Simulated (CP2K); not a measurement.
**GFN1-xTB run of Al2Si2H7Cl (SMILES [AlH2][SiH2][Al]([SiH3])[Cl])**

We compute the energy of Al2Si2H7Cl. 

Program for the calculation: CP2K 2026.2.

5 further runs of the same task are left out: 1 that didn't finish, 4 set aside as unsound or not needed.

**1. Starting point**

The species is Al2Si2H7Cl (12 atoms), meant as a singlet with charge 0. SMILES: `[AlH2][SiH2][Al]([SiH3])[Cl]`. The shape comes from a force field and isn't a relaxed structure. This is one conformer, not always the lowest.

Bond lengths: Al1–Si2 2.306 Å, Si2–Al3 2.350 Å, Al3–Si4 2.444 Å, Al3–Cl5 2.192 Å, Al1–H6 1.625 Å, Al1–H7 1.608 Å, Si2–H8 1.451 Å, Si2–H9 1.495 Å, Si4–H10 1.424 Å, Si4–H11 1.476 Å, Si4–H12 1.452 Å. Some angles: Al1–Si2–Al3 109.1°, Si2–Al3–Si4 119.9°, Si2–Al3–Cl5 121.2°, Si4–Al3–Cl5 118.8°, Al1–Si2–H8 111.5°, Al1–Si2–H9 107.5°, Al3–Si2–H8 107.8°, Al3–Si2–H9 109.8°, Si2–Al1–H6 122.0°, Si2–Al1–H7 120.7°.

**2. A single-point energy at GFN1-xTB**

Contents of molecule.xyz:

```xyz
12

Al    -2.702400    -0.088500     1.573600
Si    -0.833800    -0.997200     0.574600
Al     0.448300     0.728700    -0.375100
Si     2.577200     0.210000    -1.458100
Cl    -0.180000     2.823100    -0.228500
H     -2.593400     1.053900     2.724600
H     -4.176300    -0.457500     1.048400
H     -1.192500    -1.919000    -0.486800
H     -0.043800    -1.686700     1.640700
H      3.131800     1.436800    -1.922400
H      2.214800    -0.696500    -2.565500
H      3.427000    -0.462100    -0.491400
```

Contents of job.inp:

```
&GLOBAL
 PROJECT_NAME job
 RUN_TYPE ENERGY
 PRINT_LEVEL MEDIUM
&END GLOBAL

&FORCE_EVAL
 METHOD QUICKSTEP
 &DFT
  CHARGE 0
  MULTIPLICITY 1
  ! Quickstep
  &QS
   METHOD XTB
   EPS_DEFAULT 1.0E-10
   &XTB
    GFN_TYPE 1
    CHECK_ATOMIC_CHARGES F
   &END XTB
  &END QS
  ! isolated system
  &POISSON
   PERIODIC NONE
   POISSON_SOLVER ANALYTIC
  &END POISSON
  ! SCF settings
  &SCF
   SCF_GUESS ATOMIC
   EPS_SCF 1.0E-06
   MAX_SCF 30
   &OT ON
    MINIMIZER DIIS
    PRECONDITIONER FULL_ALL
   &END OT
   &OUTER_SCF
    EPS_SCF 1.0E-06
    MAX_SCF 8
   &END OUTER_SCF
  &END SCF
  &PRINT
   &MOMENTS
    PERIODIC F
    REFERENCE COM
    MAX_MOMENT 1
   &END MOMENTS
   &MO_CUBES
    NLUMO 5
    NHOMO -1
    WRITE_CUBE F
   &END MO_CUBES
   &HIRSHFELD OFF
   &END HIRSHFELD
  &END PRINT
 &END DFT
 &SUBSYS
  &CELL
   ABC [angstrom] 17.6 14.7 15.3
   PERIODIC NONE
  &END CELL
  &TOPOLOGY
   COORD_FILE_NAME molecule.xyz
   COORD_FILE_FORMAT XYZ
   &CENTER_COORDINATES
   &END CENTER_COORDINATES
  &END TOPOLOGY
 &END SUBSYS
&END FORCE_EVAL
```

The run is started by

```bash
OMP_NUM_THREADS=1 cp2k.psmp job.inp > job.out
```

The program printed:

```text
CP2K| version string:                                       CP2K version 2026.2
[...]
 GLOBAL| Method name                                                        CP2K
[...]
 GLOBAL| Run type                                                         ENERGY
[...]
                             - Atoms:                                         12
[...]
                             - Spherical basis functions:                     59
[...]
 Number of electrons:                                                         28
[...]
     1 OT DIIS     0.15E+00    0.0     0.03086628       -14.2658129507 -1.43E+01
[...]
    10 OT DIIS     0.15E+00    0.0     0.00000033       -14.3065633914 -1.34E-10
  *** SCF run converged in    10 steps ***
[...]
 TB_DIPOLE| Moment [Debye]          2.04133083      -2.37233492      -0.80192406
 TB_DIPOLE| Derivative [a.u.]       0.00000000       0.00000000       0.00000000
[...]
 ENERGY| Total FORCE_EVAL ( QS ) energy [hartree]            -14.306563391358551
[...]
```

It took 0.68 s on 1 thread of Arm Neoverse N1, shared host; peak memory 0.15 GiB.

**3. Summary of results**

Level: GFN1-xTB.

```
                                 quantity          value
                             total energy   -14.30656 Eh
dipole moment (from atomic charges alone)         3.23 D
                              HOMO energy      -10.13 eV
                        dispersion energy  -13.59 kJ/mol
```

What this shows: The dipole comes from point charges on the atoms alone, without atomic dipoles, so it is partial.
